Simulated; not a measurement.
**WNCl (singlet): the correlation ladder at a displaced geometry (v1), def2-SVP**

The task here is to estimate one member of a computed series from the others.

Program: an electronic-structure code, Gaussian basis. Level of theory: def2-SVP, core rule «outside noble gas», up to 10 orbitals frozen. These are calculated values, not measurements.

To be run: UHF; CCSD(T) on RHF; CCSD(T) on UHF; CISD; CCSDT(Q) on RHF; CASSCF and NEVPT2, 8 electrons in 8 orbitals.

9 further runs of the same task are left out: 2 that didn't finish, 7 set aside as unsound or not needed. Runs told in other sessions of the task aren't counted.

### What is computed

The geometry is a PBE0/def2-TZVP stationary point (not a proven minimum) with its atoms shifted at random (size 0.040 Å). No spin-orbit coupling is included. Elements past krypton take def2 core potentials.

3 atoms, charge 0, spin multiplicity 1.

Atoms are counted from 1 here; the program's logs count them from 0.

Bond lengths: W1–N2 1.658 Å, W1–Cl3 2.256 Å. Angles: N2–W1–Cl3 104.3°.

Set-up of the first run:

The input, in.yaml:

```yaml
crystal:
  periodic: [false, false, false]
  atoms:
    - {symbol: W, position_ang: [-0.007112, 0.135309, 0.303573]}
    - {symbol: N, position_ang: [-0.007945, -1.407569, 0.910853]}
    - {symbol: Cl, position_ang: [0.040019, -0.145540, -1.934022]}
basis:
  gaussian: {orbitals: def2-SVP}
magnetization: {spin_polarized: true, initial_magnetization: 0}
hamiltonian: {xc: hf}
output: {orbitals: {seedname: orbitals}}
```

Started as:

```sh
dft run in.yaml --threads 1 --pin off --events-out ev --progress --plain --max-ram 2393MiB
```

Steps of the session up to this table: UHF; CCSD(T) on RHF; CCSD(T) on UHF; CISD; CCSDT(Q) on RHF; CASSCF and NEVPT2, 8 electrons in 8 orbitals.

One of the session's tables, all rows but one given; the rest of the session is left out.

It belongs to the step «Misses and costs». 

```
   method  from RCCSDT(Q) (kcal/mol)
      RHF                          ?
      UHF                    +311.77
     RMP2                      +4.46
     UMP2                     +18.05
    RCCSD                     +20.59
    UCCSD                     +11.62
 RCCSD(T)                      +2.99
 UCCSD(T)                      -3.83
   RCCSDT                      +2.88
RCCSDT(Q)                          0
```

**Question.** Estimate the row for RHF.

**Answer.** from RCCSDT(Q) (kcal/mol): +330.71. In the column «from RCCSDT(Q) (kcal/mol)» it is the highest.

Not comparable, so not listed: CISD (they don't share determinant, frozen orbitals or solution with the rows shown, or repeat one).

Left out of the table: CASSCF frontier, NEVPT2 frontier (the active space lost an orbital or holds another state than full CI finds).

Caveats from the session: The determinant of HF (⟨S²⟩ 1.31) is far from a pure spin state, so its energy mixes those of several spin states; that is harmless only where they are near-degenerate. The determinant of CCSD(T) (⟨S²⟩ 1.31) is far from a pure spin state, so its energy mixes those of several spin states; high orders of coupled cluster remove much of that, low ones don't. The program flags UCCSD(T) as in doubt, so read those rows with care; the flags are large orbital response, other amplitudes. Warnings: restricted reference is unstable; spin contamination; large T1 diagnostic. Restricted and unrestricted rows rest on different reference determinants; a gap between their highest levels can come from leftover correlation error, from unlike frozen cores or from another state. Warnings in the runs' records: large orbital response, passed over end.

Cost: 6 timed runs behind this (inputs of 3 atoms) took 7.5 s to 1.9 min of wall time each (median 19 s), on one thread of Arm Neoverse V2. For example: CCSD(T)/def2-SVP (2 runs), 11 s to 1.9 min each; CCSDT(Q)/def2-SVP, 95 s. This isn't a like-for-like benchmark. The hosts were shared, so the times are rough. The program was a development build.
